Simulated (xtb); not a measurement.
# CH10GeSSi2 (SMILES CS[SiH]([SiH3])[GeH3]): GFN2-xTB

Wanted: an optimisation with harmonic vibrations of CH10GeSSi2. 

The results are computed with xtb 6.7.1.

17 further runs of the same task are left out: 17 set aside as unsound or not needed.

## 1. The system as given

CH10GeSSi2: 15 atoms, total charge 0, spin state singlet. As SMILES, `CS[SiH]([SiH3])[GeH3]`. The shape comes from GFN2-xTB, which is rough for such elements, and wasn't checked as a minimum. This is one conformer, not always the lowest. The run starts from this shape.

Bond lengths: C1–S2 1.814 Å, S2–Si3 2.156 Å, Si3–Si4 2.336 Å, Si3–Ge5 2.340 Å, C1–H6 1.086 Å, C1–H7 1.085 Å, C1–H8 1.085 Å, Si3–H9 1.474 Å, Si4–H10 1.464 Å, Si4–H11 1.468 Å, Si4–H12 1.466 Å, Ge5–H13 1.497 Å, Ge5–H14 1.501 Å, Ge5–H15 1.496 Å. Some angles: C1–S2–Si3 99.4°, S2–Si3–Si4 112.4°, S2–Si3–Ge5 105.9°, Si4–Si3–Ge5 114.5°, S2–C1–H6 109.7°, S2–C1–H7 109.7°, S2–C1–H8 107.1°, S2–Si3–H9 103.2°, Si4–Si3–H9 111.9°, Ge5–Si3–H9 108.2°.

## 2. An optimisation with harmonic vibrations at GFN2-xTB

Input file start.xyz:

```xyz
15
start
C     -1.39585     1.09301     2.03564
S      0.13531     1.53246     1.16774
Si    -0.03664     0.22207    -0.53618
Si    -0.22020    -2.02251     0.08334
Ge     1.80038     0.70263    -1.90412
H     -2.24302     1.21838     1.36853
H     -1.33680     0.06751     2.38659
H     -1.48771     1.76785     2.88041
H     -1.25269     0.70774    -1.21293
H     -0.22770    -2.85744    -1.11892
H     -1.45774    -2.29933     0.82216
H      0.88945    -2.45474     0.93773
H      3.13223     0.27932    -1.36829
H      1.68327    -0.06916    -3.18634
H      2.01770     2.11221    -2.35537
```

Run with:

```console
$ xtb start.xyz --gfn2 --ohess vtight > start.out
```

Standard output:

```text
* xtb version 6.7.1
[...]
          :  # basis functions                  54          :
[...]
          :  # electrons                        32          :
[...]
          :  Hamiltonian                  GFN2-xTB          :
[...]
          :  net charge                          0          :
          :  unpaired electrons                  0          :
[...]
   *** convergence criteria satisfied after 15 iterations ***
[...]
   *** GEOMETRY OPTIMIZATION CONVERGED AFTER 50 ITERATIONS ***
[...]
   *** convergence criteria satisfied after 3 iterations ***
[...]
         ::                     SUMMARY                     ::
         :::::::::::::::::::::::::::::::::::::::::::::::::::::
         :: total energy             -15.874443869819 Eh    ::
         :: gradient norm              0.000057258835 Eh/a0 ::
         :: HOMO-LUMO gap              3.660216575076 eV    ::
         ::.................................................::
         :: SCC energy               -16.008374754840 Eh    ::
         :: -> isotropic ES            0.027004743750 Eh    ::
         :: -> anisotropic ES          0.000594744159 Eh    ::
         :: -> anisotropic XC          0.005643144473 Eh    ::
         :: -> dispersion             -0.012280716191 Eh    ::
         :: repulsion energy           0.133930885021 Eh    ::
         :: add. restraining           0.000000000000 Eh    ::
         :: total charge               0.000000000000 e     ::
         :::::::::::::::::::::::::::::::::::::::::::::::::::::
[...]
        16        2.0000           -0.3647500              -9.9254 (HOMO)
        17                         -0.2302396              -6.2651 (LUMO)
[...]
     #   Z          covCN         q      C6AA      α(0)
     1   6 C        3.746    -0.039    21.345     6.590
     2  16 S        1.846    -0.379   157.743    21.139
     3  14 Si       3.661     0.398    99.977    19.165
     4  14 Si       3.688     0.377   100.313    19.186
     5  32 Ge       3.751     0.028   171.311    23.494
     6   1 H        0.925     0.036     2.507     2.476
     7   1 H        0.925     0.034     2.528     2.487
     8   1 H        0.925     0.060     2.198     2.319
     9   1 H        0.915    -0.088     5.160     3.553
    10   1 H        0.918    -0.104     5.720     3.740
    11   1 H        0.917    -0.103     5.678     3.727
    12   1 H        0.918    -0.090     5.226     3.575
    13   1 H        0.939    -0.036     3.755     3.029
    14   1 H        0.938    -0.071     4.634     3.366
[...]
molecular dipole:
                 x           y           z       tot (Debye)
 q only:       -0.622      -0.926      -0.138
   full:       -0.941      -0.819       0.069       3.175
molecular quadrupole (traceless):
[...]
 projected vibrational frequencies (cm⁻¹)
eigval :       -0.00    -0.00     0.00     0.00     0.00     0.00
eigval :       25.78    48.18    53.80    77.05    86.05   117.49
Molecule has no symmetry elements
It seems to be the C1 point group
eigval :      142.16   179.50   319.25   361.92   368.01   420.99
eigval :      442.75   468.85   526.63   595.93   639.85   728.23
eigval :      769.49   792.80   806.07   811.59   885.51   888.46
eigval :      949.70   958.19  1326.38  1454.80  1461.36  1947.91
[...]
         ::                  THERMODYNAMIC                  ::
         :::::::::::::::::::::::::::::::::::::::::::::::::::::
         :: total free energy         -15.820760644381 Eh   ::
         ::.................................................::
         :: total energy              -15.874443869821 Eh   ::
         :: zero point energy           0.092686948504 Eh   ::
         :: G(RRHO) w/o ZPVE           -0.039003723065 Eh   ::
         :: G(RRHO) contrib.            0.053683225440 Eh   ::
         :::::::::::::::::::::::::::::::::::::::::::::::::::::
[...]
          | TOTAL ENERGY              -15.874443869821 Eh   |
          | TOTAL ENTHALPY            -15.768885356168 Eh   |
          | TOTAL FREE ENERGY         -15.820760644381 Eh   |
          | GRADIENT NORM               0.000057287915 Eh/α |
[...]
```

Standard error:

```text
normal termination of xtb
```

Run time: 0.83 s. Hardware: 1 thread of AMD EPYC 9R45 (Zen 5), shared host.

## 3. Outcome

At GFN2-xTB:

| quantity | value |
| --- | --- |
| total energy at the end | -15.87444 Eh |
| dipole moment | 3.17 D |
| HOMO energy | -9.93 eV |
| LUMO energy | -6.27 eV |
| HOMO–LUMO gap | 3.66 eV |
| dispersion energy | -32.24 kJ/mol |
| mean polarisability (D4 model) | 120.8 bohr³ |
| lowest harmonic wavenumber | 26 cm⁻¹ |
| highest harmonic wavenumber | 3056 cm⁻¹ |
| zero-point energy | 243.3 kJ/mol |

At the final geometry: Bond lengths: C1–S2 1.814 Å, S2–Si3 2.156 Å, Si3–Si4 2.336 Å, Si3–Ge5 2.340 Å, C1–H6 1.086 Å, C1–H7 1.086 Å, C1–H8 1.085 Å, Si3–H9 1.474 Å, Si4–H10 1.463 Å, Si4–H11 1.467 Å, Si4–H12 1.466 Å, Ge5–H13 1.496 Å, Ge5–H14 1.502 Å, Ge5–H15 1.497 Å. Some angles: C1–S2–Si3 99.2°, S2–Si3–Si4 111.5°, S2–Si3–Ge5 106.0°, Si4–Si3–Ge5 115.0°, S2–C1–H6 109.6°, S2–C1–H7 109.7°, S2–C1–H8 107.0°, S2–Si3–H9 103.6°, Si4–Si3–H9 111.8°, Ge5–Si3–H9 108.1°. All 39 modes are real, though the softest (26 cm⁻¹) is within numerical noise. Mulliken charges run from -0.38 on S2 to +0.40 on Si3.
